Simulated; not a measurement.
# Si4NiPt3: what a guessed cell relaxes into, part 2 of 3

The task: take a trial cell of Si4NiPt3 to zero force and stress.

DFT PBE, scalar-relativistic, plane waves, PAW. Earlier steps stand in the parts before.

**4. Coarse relaxation, continued**

The end of the coarse run is made exact in the group found at a tolerance of 0.06 Å and reduced to its primitive cell. The moments had died out, so spin is switched off.

Contents of input.yaml:

```yaml
crystal:
  lattice:
    - [3.5152688954, 2.029541443, 2.7028559239]
    - [-3.5152688954, 2.029541443, 2.7028559239]
    - [0.0, -4.059082886, 2.7028559239]
  atoms:
    - { symbol: Si, position: [0.345681473, 0.68900841, 0.8139586275] }
    - { symbol: Si, position: [0.68900841, 0.8139586275, 0.345681473] }
    - { symbol: Si, position: [0.1645791118, 0.1645791118, 0.1645791118] }
    - { symbol: Si, position: [0.8139586275, 0.345681473, 0.68900841] }
    - { symbol: Ni, position: [0.8184703137, 0.8184703137, 0.8184703137] }
    - { symbol: Pt, position: [0.6873469872, 0.2911834857, 0.189771591] }
    - { symbol: Pt, position: [0.2911834857, 0.189771591, 0.6873469872] }
    - { symbol: Pt, position: [0.189771591, 0.6873469872, 0.2911834857] }
basis:
  ecutwfc: 420
kpoints:
  mp_grid: { grid: [6, 6, 6] }
hamiltonian:
  xc: pbe
scf:
  occupations: { method: gaussian, width: 0.1 }
  lower_state_search: "off"
output:
  forces: true
  stress: true
  eigenvalues: true
relax:
  adjacent_minimum: "off"
  f_tol: 0.04
  max_steps: 70
  cell: { stress_tol: 0.4 }
```

Run with:

```sh
$ dft run input.yaml --threads 4 --pin off --max-ram 8192MiB --backend cpu --events-out ev --progress --plain --runs-dir out
```

The program printed:

```text
Warning: RAYON_NUM_THREADS=4 ignored (pool sized by the plan → 4); use --threads N
Engine: dft, x86_64-unknown-linux-gnu
Pseudopotentials: kind: paw
Pseudopotential: Si, paw, valence charge 4, recommended cutoff 420 eV (normal), Si.paw
Pseudopotential: Ni, paw, valence charge 18, recommended cutoff 420 eV (normal), Ni.paw
Pseudopotential: Pt, paw, valence charge 18, recommended cutoff 420 eV (normal), Pt.paw
Functional definition: PBE
  parameter kappa = 0.804
  parameter beta = 0.06672455060314922
  exchange = pbe_x(kappa = kappa, mu = beta*pi^2/3)
  correlation = pbe_c(beta = beta)
Crystal: 8 atoms, lattice volume = 115.699 Å³
Basis set: ecut = 420 eV, 2253 PW (Γ), exchange–correlation on 72×72×72 points (8 copies of the dense FFT grid, shifted against one another)
Bands: 53, of which v1, the nominal top of the filled ones, is band 44 counted from 1 (43 counted from 0)
Symmetry: 3 space group operations
Space group: R3 (ITA 146), of the structure as read, at distance tolerance 4.9e-5 Å
k-points: 40 of 216 (time reversal used)
Non-local potential: Si, projectors of the file, l = 0: 2, l = 1: 2, l = 2: 2
Non-local potential: Ni, projectors of the file, l = 0: 3, l = 1: 2, l = 2: 3, l = 3: 1
Non-local potential: Pt, projectors of the file, l = 0: 3, l = 1: 2, l = 2: 2, l = 3: 1
PAW form: soft (Blöchl's): semilocal exchange-correlation on the pseudo side does not see the compensation charge
PAW one-centre angular grid: Si, 110 points (default); XC on 64 Gauss nodes
PAW one-centre angular grid: Ni, 590 points (default); XC on 64 Gauss nodes
PAW one-centre angular grid: Pt, 590 points (default); XC on 64 Gauss nodes
Initial density: superposition of atomic densities (neutral atoms: chi_scale 0, normalization atom), corrected by the library's trained network
Initial wavefunctions: pseudopotential atomic-orbital guess
Functional: x = pbe(κ = 0.804, μ = 0.2195149727645171), c = pbe(β = 0.06672455060314922)
SCF iter   1: F=—  HF=-45955.120368 eV  |F-HF|=—  |Δ(HF+E_count)|=         —  Δρ=8.08e-3  dr2=6.97e-2  ethr=1.77e-3  ⟨swp⟩=6.8  Hψ=8112  notcnv=0
preconditioner: auto → Kerker (q_TF=auto, 2.607 Å⁻¹)  [metal: Δε(μ)=0.062 eV  Ē_g=7.353 eV  σ=0.100 eV  W_gap=0.32  n_scr=32 (ndim 8)  ℏωp=25.8 eV  f_vac=0.000  D(μ)=2.42/eV (n_scr^D=18)]
SCF iter   2: F=—  HF=-45955.117311 eV  |F-HF|=—  |Δ(HF+E_count)|=   3.06e-3  Δρ=3.19e-3  dr2=1.28e-2  ethr=7.92e-5  ⟨swp⟩=1.0  Hψ=2440  notcnv=0
SCF iter   3: F=—  HF=-45955.116009 eV  |F-HF|=—  |Δ(HF+E_count)|=   1.30e-3  Δρ=1.40e-3  dr2=2.76e-3  ethr=1.46e-5  ⟨swp⟩=2.1  Hψ=3537  notcnv=0
SCF iter   4: F=—  HF=-45955.115725 eV  |F-HF|=—  |Δ(HF+E_count)|=   2.84e-4  Δρ=2.32e-4  dr2=9.27e-5  ethr=3.14e-6  ⟨swp⟩=1.9  Hψ=2117  notcnv=0
SCF iter   5: F=—  HF=-45955.115728 eV  |F-HF|=—  |Δ(HF+E_count)|=   3.32e-6  Δρ=6.07e-5  dr2=5.42e-6  ethr=1.05e-7  ⟨swp⟩=2.2  Hψ=3230  notcnv=0
SCF iter   6: F=—  HF=-45955.115728 eV  |F-HF|=—  |Δ(HF+E_count)|=   6.60e-7  Δρ=3.03e-5  dr2=1.10e-6  ethr=6.15e-9  ⟨swp⟩=2.0  Hψ=3501  notcnv=0
SCF iter   7: F=-45955.115728 eV  HF=-45955.115728 eV  |F-HF|=4.55e-8  |Δ(HF+E_count)|=   8.89e-8  Δρ=5.92e-6  dr2=4.17e-8  ethr=1.14e-10  ⟨swp⟩=7.8  Hψ=9122  notcnv=0
SCF 1 converged in 7 iterations: F = -45955.115728 eV  dr2 = 4.17e-8
relax step   1: F+E_penalty+E_count = -45955.11572752 eV  Δ(F+E_penalty+E_count) = +0.000e0 eV  max|allowed force component| = 6.348e-2 eV/Å  Δτ_max = 0.0000 Å  P = +0.021 GPa  Ω = 115.699 Å³  (7 SCF iters, dr2 threshold 1.00e-7 eV, accepted)
Crystal: 8 atoms, lattice volume = 115.563 Å³
Initial density: handed on by an earlier stage of this run
Initial wavefunctions: those handed on with the density
iter 1 solved again at ethr=9.01e-6 eV; its pass at ethr=3.10e-3 eV (dr2=7.93e-3 eV) is discarded
SCF iter   1: F=—  HF=-45955.120017 eV  |F-HF|=—  |Δ(HF+E_count)|=         —  Δρ=2.74e-3  dr2=7.77e-3  ethr=9.01e-6  ⟨swp⟩=2.0  Hψ=8899  notcnv=0
preconditioner: auto → Kerker (q_TF=auto, 2.607 Å⁻¹)  [metal: Δε(μ)=0.004 eV  Ē_g=7.363 eV  σ=0.100 eV  W_gap=0.02  n_scr=32 (ndim 8)  ℏωp=25.8 eV  f_vac=0.000  D(μ)=2.40/eV (n_scr^D=18)]
SCF iter   2: F=—  HF=-45955.119303 eV  |F-HF|=—  |Δ(HF+E_count)|=   7.14e-4  Δρ=1.14e-3  dr2=1.52e-3  ethr=8.83e-6  ⟨swp⟩=1.0  Hψ=2120  notcnv=0
SCF iter   3: F=—  HF=-45955.119032 eV  |F-HF|=—  |Δ(HF+E_count)|=   2.72e-4  Δρ=4.52e-4  dr2=2.64e-4  ethr=1.73e-6  ⟨swp⟩=2.9  Hψ=3935  notcnv=0
SCF iter   4: F=—  HF=-45955.119007 eV  |F-HF|=—  |Δ(HF+E_count)|=   2.46e-5  Δρ=7.51e-5  dr2=5.69e-6  ethr=3.00e-7  ⟨swp⟩=2.0  Hψ=2315  notcnv=0
SCF iter   5: F=—  HF=-45955.119023 eV  |F-HF|=—  |Δ(HF+E_count)|=   1.56e-5  Δρ=2.07e-5  dr2=3.67e-7  ethr=6.46e-9  ⟨swp⟩=2.4  Hψ=3105  notcnv=0
SCF iter   6: F=-45955.119023 eV  HF=-45955.119023 eV  |F-HF|=8.84e-8  |Δ(HF+E_count)|=   4.76e-8  Δρ=8.25e-6  dr2=1.28e-7  ethr=2.86e-10  ⟨swp⟩=5.3  Hψ=8362  notcnv=0
SCF 2 converged in 6 iterations: F = -45955.119023 eV  dr2 = 1.28e-7
relax step   2: F+E_penalty+E_count = -45955.11902257 eV  Δ(F+E_penalty+E_count) = -3.295e-3 eV  max|allowed force component| = 4.876e-2 eV/Å  Δτ_max = 0.0108 Å  P = +0.057 GPa  Ω = 115.563 Å³  energy of the carried Pulay correction = +4.272e-5 eV  (6 SCF iters, dr2 threshold 2.52e-7 eV, accepted)
Crystal: 8 atoms, lattice volume = 115.505 Å³
iter 1 solved again at ethr=2.10e-5 eV; its pass at ethr=3.10e-3 eV (dr2=1.85e-2 eV) is discarded
SCF iter   1: F=—  HF=-45955.123900 eV  |F-HF|=—  |Δ(HF+E_count)|=         —  Δρ=4.13e-3  dr2=1.84e-2  ethr=2.10e-5  ⟨swp⟩=2.0  Hψ=8919  notcnv=0
preconditioner: auto → Kerker (q_TF=auto, 2.607 Å⁻¹)  [metal: Δε(μ)=0.007 eV  Ē_g=7.363 eV  σ=0.100 eV  W_gap=0.04  n_scr=32 (ndim 8)  ℏωp=25.9 eV  f_vac=0.000  D(μ)=2.40/eV (n_scr^D=18)]
SCF iter   2: F=—  HF=-45955.121755 eV  |F-HF|=—  |Δ(HF+E_count)|=   2.15e-3  Δρ=1.96e-3  dr2=4.47e-3  ethr=2.09e-5  ⟨swp⟩=1.0  Hψ=2120  notcnv=0
SCF iter   3: F=—  HF=-45955.120790 eV  |F-HF|=—  |Δ(HF+E_count)|=   9.64e-4  Δρ=6.80e-4  dr2=5.49e-4  ethr=5.08e-6  ⟨swp⟩=2.2  Hψ=3181  notcnv=0
SCF iter   4: F=—  HF=-45955.120732 eV  |F-HF|=—  |Δ(HF+E_count)|=   5.84e-5  Δρ=1.20e-4  dr2=1.94e-5  ethr=6.24e-7  ⟨swp⟩=2.0  Hψ=2330  notcnv=0
SCF iter   5: F=—  HF=-45955.120736 eV  |F-HF|=—  |Δ(HF+E_count)|=   3.81e-6  Δρ=2.91e-5  dr2=8.12e-7  ethr=2.21e-8  ⟨swp⟩=2.0  Hψ=3146  notcnv=0
SCF iter   6: F=—  HF=-45955.120736 eV  |F-HF|=—  |Δ(HF+E_count)|=   9.12e-8  Δρ=1.72e-5  dr2=5.10e-7  ethr=1.69e-10  ⟨swp⟩=6.1  Hψ=9009  notcnv=0
SCF iter   7: F=-45955.120736 eV  HF=-45955.120736 eV  |F-HF|=1.03e-7  |Δ(HF+E_count)|=   4.09e-8  Δρ=9.36e-6  dr2=9.17e-8  ethr=1.69e-10  ⟨swp⟩=3.0  Hψ=7942  notcnv=0
SCF 3 converged in 7 iterations: F = -45955.120736 eV  dr2 = 9.17e-8
relax step   3: F+E_penalty+E_count = -45955.12073562 eV  Δ(F+E_penalty+E_count) = -1.713e-3 eV  max|allowed force component| = 2.128e-2 eV/Å  Δτ_max = 0.0273 Å  P = -0.048 GPa  Ω = 115.505 Å³  energy of the carried Pulay correction = +6.097e-5 eV  (7 SCF iters, dr2 threshold 1.49e-7 eV, accepted)
Initial wavefunctions: pseudopotential atomic-orbital guess (no wavefunctions were taken with the density)
iter 1 solved again at ethr=4.87e-7 eV; its pass at ethr=3.10e-3 eV (dr2=4.29e-4 eV) is discarded
SCF iter   1: F=—  HF=-45955.120631 eV  |F-HF|=—  |Δ(HF+E_count)|=         —  Δρ=6.06e-5  dr2=2.10e-7  ethr=4.87e-7  ⟨swp⟩=3.0  Hψ=12609  notcnv=0
eigensolver tolerance schedule: the retry pair's looser diagonalisation over-reported the residual by 2044.54 of it (diagonalisation noise at 0.47 of the residual, at the tolerance the schedule requests for it); recorded, not acted on — ethr = c·dr2/N_el stays at c = 1.0e-1
preconditioner: auto → Kerker (q_TF=auto, 2.607 Å⁻¹)  [metal: Δε(μ)=0.006 eV  Ē_g=7.361 eV  σ=0.100 eV  W_gap=0.03  n_scr=32 (ndim 8)  ℏωp=25.9 eV  f_vac=0.000  D(μ)=2.43/eV (n_scr^D=18)]
SCF iter   2: F=—  HF=-45955.120664 eV  |F-HF|=—  |Δ(HF+E_count)|=   3.32e-5  Δρ=3.05e-5  dr2=5.10e-8  ethr=2.38e-10  ⟨swp⟩=2.3  Hψ=3908  notcnv=0
SCF iter   3: F=—  HF=-45955.120667 eV  |F-HF|=—  |Δ(HF+E_count)|=   2.87e-6  Δρ=4.38e-6  dr2=9.37e-9  ethr=5.80e-11  ⟨swp⟩=2.0  Hψ=3750  notcnv=0
iter 4 did not close the SCF: its close was put off for the readings that it lacked (scf_convergence_deferred on its scf_iter line)
SCF iter   4: F=-45955.120667 eV  HF=-45955.120667 eV  |F-HF|=1.02e-9  |Δ(HF+E_count)|=   4.26e-8  Δρ=1.04e-6  dr2=2.01e-9  ethr=1.07e-11  ⟨swp⟩=1.0  Hψ=2120  notcnv=0
iter 5 did not close the SCF: its close was put off for the readings that it lacked (scf_convergence_deferred on its scf_iter line)
SCF iter   5: F=-45955.120667 eV  HF=-45955.120667 eV  |F-HF|=4.37e-11  |Δ(HF+E_count)|=  2.76e-10  Δρ=2.00e-7  dr2=6.66e-11  ethr=2.28e-12  ⟨swp⟩=2.4  Hψ=3197  notcnv=0
SCF iter   6: F=-45955.120667 eV  HF=-45955.120667 eV  |F-HF|=7.28e-12  |Δ(HF+E_count)|=  2.18e-11  Δρ=1.18e-7  dr2=9.06e-12  ethr=1.00e-12  ⟨swp⟩=2.3  Hψ=5956  notcnv=0
SCF 4 converged in 6 iterations: F = -45955.120667 eV  dr2 = 9.06e-12
relax step   4: F+E_penalty+E_count = -45955.12066729 eV  Δ(F+E_penalty+E_count) = +6.833e-5 eV  max|allowed force component| = 2.129e-2 eV/Å  Δτ_max = 0.0000 Å  P = -0.048 GPa  Ω = 115.505 Å³  stress off target by 9.88e-2 GPa  SCF on the basis re-selected at this cell (its energy is not comparable with the rows above)  (6 SCF iters)
basis re-selected at this cell: Δ(F+E_penalty+E_count) = +6.833e-5 eV, ΔP = +0.000 GPa vs the last step (what re-selecting the basis moved, of the pressure what is left beyond the Pulay correction that the steps carried, after the strain that the cell walked since its last selection, with what the two solves' SCF thresholds leave and, on support functions, any second-order correction that the steps lacked; it is no measure of the basis error at this ecutwfc). This SCF's stress stands 9.88e-2 GPa from its target on what of the cell is left free (relax.cell.stress_tol is 4.00e-1 GPa) and its largest allowed force component is 2.13e-2 eV/Å (relax.f_tol is 4.00e-2 eV/Å): within both
SCF converged after 6 iterations
Free energy (F): -45955.120667 eV
Harris-Foulkes:  -45955.120667 eV  (|F-HF|=7.28e-12)
Internal energy: -45955.108494 eV  (E = F + TS)
E sigma→0 (E₀):  -45955.114581 eV
Entropy (-TS):   -0.012173 eV (-1.522 meV/atom)
Fermi energy:    16.754301 eV
--- Per-component energies (eV) ---
  E_band       = -953.050775
  E_kinetic    = 2369.527532
  E_local      = -10776.439617  (includes V_loc(G=0)·N_el)
  E_nonlocal   = 1333.838077
  E_hartree    = 4371.020664
  E_xc         = -1097.498362
  E_vxc        = -1213.830105  (∫ρ·V_xc dr)
  E_paw        = -32045.303433  (= ΣΔE_a)
  E_vpaw       = -1408.189341  (= ΣTr[D̂ρ^β])
  E_aug_tail   = 0.001136  (compensation charges beyond the density's cutoff)
  E_ewald      = -10110.254490
  E_smearing   = -0.012173  (= −TS)
  E_closure    = 0.000000  (closes the sum)
  Σ components = -45955.120667   (vs F -45955.120667, Δ=0.00e0)
--- Forces (eV/Å), atoms counted from 1 ---
  atom   1  Si    -0.00978926     0.00361520     0.00136186
  atom   2  Si     0.00802549     0.00667015     0.00136186
  atom   3  Si    -0.00000000    -0.00000000    -0.01414734
  atom   4  Si     0.00176377    -0.01028535     0.00136186
  atom   5  Ni     0.00000000    -0.00000000     0.00881077
  atom   6  Pt     0.01610306     0.01468142     0.00041667
  atom   7  Pt     0.00466295    -0.02128637     0.00041667
  atom   8  Pt    -0.02076601     0.00660495     0.00041667
  max |Σ_I F_I| component: 1.00e-6 eV/Å
--- Stress (GPa, compression-positive) ---
       -0.022217      -0.000000       0.000000
        0.000000      -0.022217      -0.000000
        0.000000      -0.000000      -0.098768
  P = ⅓ Tr σ = -0.0477 GPa (-0.477 kbar)
--- Band table (eV; the first three rows and the last of 40) ---
  k-point 0: bands = ["-86.8927", "-82.7142", "-82.7114", "-82.7114", "-47.3546", "-47.2776", "-47.2776", "-37.0150", "-36.9912", "-36.9912", "-36.9533", "-36.9533", "-36.9388", "-36.9293", "-36.9293", "-36.9075", "3.5933", "6.9604", "7.6613", "7.6613", "10.3753", "10.5923", "10.5923", "10.8153", "10.8153", "10.9125", "12.1478", "12.1478", "12.3921", "12.5332", "12.5332", "12.9348", "13.2947", "13.2947", "13.3790", "13.5857", "14.0456", "14.0456", "14.4842", "14.4842", "14.9430", "15.0492", "15.0492", "16.8831", "16.8831", "17.3876", "17.8690", "17.8690", "18.1648", "19.1700", "19.1700", "19.3701", "20.7340"]
  k-point 1: bands = ["-86.8927", "-82.7141", "-82.7118", "-82.7112", "-47.3546", "-47.2776", "-47.2776", "-37.0153", "-36.9923", "-36.9887", "-36.9556", "-36.9520", "-36.9402", "-36.9322", "-36.9245", "-36.9083", "3.7799", "6.8133", "7.5238", "7.8924", "10.2825", "10.4453", "10.5207", "10.6502", "10.8104", "11.1804", "11.8255", "12.0916", "12.3414", "12.4662", "12.6375", "12.9590", "13.0443", "13.2170", "13.3603", "13.6599", "13.9444", "14.2201", "14.4375", "14.5226", "14.8771", "14.9829", "15.7305", "16.6445", "16.8510", "17.3109", "17.5082", "17.6500", "18.2579", "19.0596", "19.6651", "20.1085", "20.4725"]
  k-point 2: bands = ["-86.8927", "-82.7138", "-82.7122", "-82.7111", "-47.3546", "-47.2776", "-47.2776", "-37.0158", "-36.9923", "-36.9857", "-36.9591", "-36.9505", "-36.9425", "-36.9337", "-36.9193", "-36.9106", "4.3195", "6.1114", "7.6767", "8.2017", "10.0632", "10.2969", "10.4728", "10.6558", "10.8267", "11.2484", "11.5954", "11.8332", "11.9781", "12.3791", "12.6423", "12.7897", "12.9113", "13.0937", "13.4153", "13.6731", "14.0881", "14.1362", "14.3446", "14.4962", "14.8404", "15.1535", "15.8876", "16.5907", "16.7492", "17.1262", "17.7459", "18.1375", "18.7179", "18.8467", "19.7284", "20.2376", "20.5821"]
  k-point 39: bands = ["-86.8927", "-82.7124", "-82.7124", "-82.7122", "-47.3546", "-47.2776", "-47.2776", "-37.0243", "-36.9826", "-36.9826", "-36.9659", "-36.9538", "-36.9538", "-36.9244", "-36.9120", "-36.9120", "6.9279", "7.2773", "7.5315", "7.5315", "8.8028", "8.8028", "9.1114", "9.7768", "11.0459", "11.0459", "11.3347", "11.3347", "11.3561", "11.5133", "12.5612", "12.5612", "13.1726", "13.1726", "13.1768", "13.6366", "13.6366", "13.9547", "14.0413", "14.0413", "14.4721", "14.8129", "14.9933", "14.9933", "19.6275", "20.0231", "20.0231", "20.3869", "20.8883", "20.8883", "21.7845", "21.7845", "22.6482"]
--- Relaxed structure (3 steps of the walk, 3 accepted, 1 SCFs on fresh bases) ---
  F+E_penalty+E_count = -45955.12066729 eV   max|allowed force component| = 2.129e-2 eV/Å   (the final SCF, on the basis selected at the relaxed cell)
  cell:  # Å, volume = 115.5052 Å³
    - [3.5002460472233987, 2.020867997594353, 2.7215330197825987]
    - [-3.5002460472233987, 2.020867997594353, 2.7215330197825987]
    - [4.404000814437324e-19, -4.041735995188706, 2.7215330197825987]
  atoms:
    - { symbol: Si, position: [0.3483215714766095, 0.6911652538356924, 0.8128332428779765] }
    - { symbol: Si, position: [0.6911652538356924, 0.8128332428779764, 0.3483215714766096] }
    - { symbol: Si, position: [0.15992157314981198, 0.15992157314981198, 0.15992157314981198] }
    - { symbol: Si, position: [0.8128332428779763, 0.3483215714766094, 0.6911652538356923] }
    - { symbol: Ni, position: [0.8207596894229635, 0.8207596894229635, 0.8207596894229635] }
    - { symbol: Pt, position: [0.6820411060327063, 0.2914831826936407, 0.19347438041059944] }
    - { symbol: Pt, position: [0.29148318269364065, 0.19347438041059944, 0.6820411060327063] }
    - { symbol: Pt, position: [0.19347438041059953, 0.6820411060327063, 0.29148318269364065] }
```

Run time: 55 s. Hardware: 4 threads of AMD EPYC (Zen 3), shared host; peak memory 0.6 GiB.

Relaxation path:

```
step  energy from step 1 (eV/cell)  largest force component (eV/Å)  pressure (GPa)  volume (Å³)
   1                        0.0000                          0.0635            0.02       115.70
   2                       -0.0033                          0.0488            0.06       115.56
   3                       -0.0050                          0.0213           -0.05       115.51
   4                       -0.0049                          0.0213           -0.05       115.51
```

Step 1 is the start. Step 4 repeats the geometry before it on a plane-wave basis chosen anew for that cell, so its energy need not be comparable with the rows above.

Lengths and angles in the start's conventional setting:

|  | before | after | change |
| --- | --- | --- | --- |
| a (Å) | 7.031 | 7.000 | -0.4 % |
| b (Å) | 7.031 | 7.000 | -0.4 % |
| c (Å) | 8.109 | 8.165 | +0.7 % |
| volume (Å³/atom) | 14.46 | 14.44 | -0.2 % |
| shortest distance (Å) | 2.366 | 2.366 | 0.0 % |
| space group (0.01 Å) | R3 | R3 | same |

The run keeps the 3 symmetry operations of the start, so it could not have lowered the symmetry.

(Continued in part 3 of 3.)
